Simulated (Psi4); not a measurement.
# CaBr (SMILES [Ca][Br]): U-r2SCAN/def2-TZVP (sweep point 7)

What is the vertical ionisation energy of CaBr at U-r2SCAN/def2-TZVP (sweep point 7)? Input form: a Python script.

The results are computed with Psi4 1.11.

4 further runs of the same task are left out: 4 set aside as unsound or not needed.

## (1) Starting point

CaBr has 2 atoms, charge 0, and is taken as a doublet. As SMILES, `[Ca][Br]`. Geometry: relaxed at PBE0-D4/def2-TZVP.

Bond lengths: Ca1–Br2 2.596 Å.

## (2) The energy at U-r2SCAN/def2-TZVP (sweep point 7)

job.py reads:

```python
import psi4

psi4.set_memory(1600000000)
psi4.set_num_threads(1)
psi4.core.set_output_file('brca.out', False)

molecule = psi4.geometry("""
0 2
Ca     0.000000     0.000000     0.018570
Br     0.000000     0.000000     2.614140
symmetry c1
""")

options = {'basis': 'def2-TZVP', 'reference': 'uks', 'puream': True, 'scf_type': 'pk', 'dft_radial_points': 150, 'dft_spherical_points': 974, 'maxiter': 100}
psi4.set_options(options)

e, wfn = psi4.energy('r2scan', molecule=molecule, return_wfn=True)
print(f'total energy {e:.8f} hartree = {e * 27.211386:.5f} eV')
for k, v in sorted(psi4.core.scalar_variables().items()):
    print(f'{k:45s} {v:18.10f}')
```

Command:

```
$ python job.py
```

brca.out:

```text
[...]
  Running in c1 symmetry.
[...]
  Nuclear repulsion =  142.713950103060228
[...]
  Multiplicity = 2
[...]
  Nalpha       = 28
  Nbeta        = 27
[...]
    Number of basis functions: 84
[...]
   @UKS iter   1: -3251.27299146785936   -1.26467e+00   1.98576e-02 ADIIS/DIIS
[...]
   @UKS iter  11: -3251.75289864529395   -8.16999e-09   1.41022e-07 DIIS
[...]
   @S^2 Observed:                7.504061832E-01
[...]
    Orbital Energies [Eh]
    ---------------------
    Alpha Occupied:
       1A   -482.168270     2A   -145.016912     3A    -62.242460
       4A    -56.021553     5A    -56.021383     6A    -56.021383
       7A    -15.328039     8A    -12.445037     9A    -12.445037
      10A    -12.443122    11A     -8.575611    12A     -6.374397
      13A     -6.373733    14A     -6.373733    15A     -2.474164
      16A     -2.473808    17A     -2.473808    18A     -2.473157
      19A     -2.473157    20A     -1.775985    21A     -1.062757
      22A     -1.062757    23A     -1.058252    24A     -0.672082
      25A     -0.268821    26A     -0.245611    27A     -0.245611
      28A     -0.145897
    Alpha Virtual:
[...]
  @UKS Final Energy: -3251.75289864529395
   => Energetics <=
    Nuclear Repulsion Energy =            142.7139501030602275
    One-Electron Energy =               -4796.5919240451494261
    Two-Electron Energy =                1529.5550376397122818
    DFT Exchange-Correlation Energy =    -127.4299623429174630
    Empirical Dispersion Energy =           0.0000000000000000
    VV10 Nonlocal Energy =                  0.0000000000000000
    Total Energy =                      -3251.7528986452939535
[...]
 Multipole Moments:
 ------------------------------------------------------------------------------------
     Multipole            Electronic (a.u.)      Nuclear  (a.u.)        Total (a.u.)
 ------------------------------------------------------------------------------------
 L = 1.  Multiply by 2.5417464519 to convert [e a0] to [Debye]
 Dipole X            :          0.0000000            0.0000000            0.0000000
 Dipole Y            :         -0.0000000            0.0000000           -0.0000000
 Dipole Z            :          5.7533023           -7.4132675           -1.6599651
 Magnitude           :                                                    1.6599651
[...]
```

On the terminal:

```text
total energy -3251.75289865 hartree = -88484.70330 eV
CURRENT ENERGY                                  -3251.7528986453
CURRENT REFERENCE ENERGY                        -3251.7528986453
DD SOLVATION ENERGY                                 0.0000000000
DFT FUNCTIONAL TOTAL ENERGY                     -3251.7528986453
DFT TOTAL ENERGY                                -3251.7528986453
DFT VV10 ENERGY                                     0.0000000000
DFT XC ENERGY                                    -127.4299623429
GRID ELECTRONS ALPHA                               28.0000000731
GRID ELECTRONS BETA                                27.0000000730
GRID ELECTRONS TOTAL                               55.0000001461
NUCLEAR REPULSION ENERGY                          142.7139501031
ONE-ELECTRON ENERGY                             -4796.5919240451
PCM POLARIZATION ENERGY                             0.0000000000
PE ENERGY                                           0.0000000000
SCF ITERATION ENERGY                            -3251.7528986453
SCF ITERATIONS                                     11.0000000000
SCF TOTAL ENERGY                                -3251.7528986453
TWO-ELECTRON ENERGY                              1529.5550376397
XC GRID RADIAL POINTS                             150.0000000000
XC GRID SPHERICAL POINTS                          974.0000000000
XC GRID TOTAL POINTS                           275144.0000000000
```

It took 35 s on 1 thread of Intel Xeon at 2.70GHz, shared host; peak memory 0.99 GiB.

## (3) The singlet cation, same level

calc.py reads:

```python
import psi4

psi4.set_memory('1600 MB')
psi4.set_num_threads(1)
psi4.core.set_output_file('brca.out', False)

m = psi4.geometry("""
1 1
Ca     0.000000     0.000000     0.018570
Br     0.000000     0.000000     2.614140
units angstrom
symmetry c1
""")

psi4.set_options({
    'reference': 'rks',
    'puream': True,
    'scf_type': 'pk',
    'dft_radial_points': 150,
    'dft_spherical_points': 974,
})

E, wfn = psi4.energy('r2scan/def2-TZVP', return_wfn=True)
print(f'r2scan/def2-TZVP energy: {E:.10f} Eh')
```

Command:

```
$ python calc.py
```

brca.out:

```text
[...]
  Running in c1 symmetry.
[...]
  Nuclear repulsion =  142.713950103060228
[...]
  Multiplicity = 1
[...]
  Nalpha       = 27
  Nbeta        = 27
[...]
    Number of basis functions: 84
[...]
   @RKS iter   1: -3251.05120629366183   -1.04289e+00   1.98298e-02 ADIIS/DIIS
[...]
   @RKS iter   9: -3251.53473996843650   -3.30037e-07   7.89337e-07 DIIS
[...]
    Orbital Energies [Eh]
    ---------------------
    Doubly Occupied:
       1A   -482.339941     2A   -145.252030     3A    -62.413502
       4A    -56.192832     5A    -56.192377     6A    -56.192377
       7A    -15.558565     8A    -12.675653     9A    -12.675653
      10A    -12.674465    11A     -8.746134    12A     -6.545563
      13A     -6.543888    14A     -6.543888    15A     -2.645004
      16A     -2.644423    17A     -2.644423    18A     -2.643069
      19A     -2.643069    20A     -2.002552    21A     -1.289475
      22A     -1.289475    23A     -1.281540    24A     -0.838092
      25A     -0.436353    26A     -0.408450    27A     -0.408450
[...]
  @RKS Final Energy: -3251.53473996843650
   => Energetics <=
    Nuclear Repulsion Energy =            142.7139501030602275
    One-Electron Energy =               -4786.1565433146679425
    Two-Electron Energy =                1519.1856668029527100
    DFT Exchange-Correlation Energy =    -127.2778135597817339
    Empirical Dispersion Energy =           0.0000000000000000
    VV10 Nonlocal Energy =                  0.0000000000000000
    Total Energy =                      -3251.5347399684364973
[...]
 Multipole Moments:
 ------------------------------------------------------------------------------------
     Multipole            Electronic (a.u.)      Nuclear  (a.u.)        Total (a.u.)
 ------------------------------------------------------------------------------------
 L = 1.  Multiply by 2.5417464519 to convert [e a0] to [Debye]
 Dipole X            :         -0.0000000            0.0000000           -0.0000000
 Dipole Y            :         -0.0000000            0.0000000           -0.0000000
 Dipole Z            :          2.0487736           -7.4132675           -5.3644938
 Magnitude           :                                                    5.3644938
[...]
```

The script printed:

```text
r2scan/def2-TZVP energy: -3251.5347399684 Eh
```

It took 20 s on 1 thread of Intel Xeon at 2.70GHz, shared host; peak memory 0.98 GiB.

## (4) What came out

At U-r2SCAN/def2-TZVP (sweep point 7):

```
                                          quantity           value
                        doublet CaBr: total energy  -3251.75290 Eh
                       doublet CaBr: dipole moment          4.22 D
  doublet CaBr: HOMO energy (highest over α and β)        -3.97 eV
   doublet CaBr: LUMO energy (lowest over α and β)        -2.58 eV
                                doublet CaBr: ⟨S²⟩           0.750
                      singlet cation: total energy  -3251.53474 Eh
                       singlet cation: HOMO energy       -11.11 eV
                       singlet cation: LUMO energy        -7.22 eV
                     singlet cation: HOMO–LUMO gap         3.89 eV
vertical ionisation energy (to the singlet cation)        5.936 eV
```

What this shows: The vertical ionisation energy comes to 5.94 eV (137 kcal/mol). 
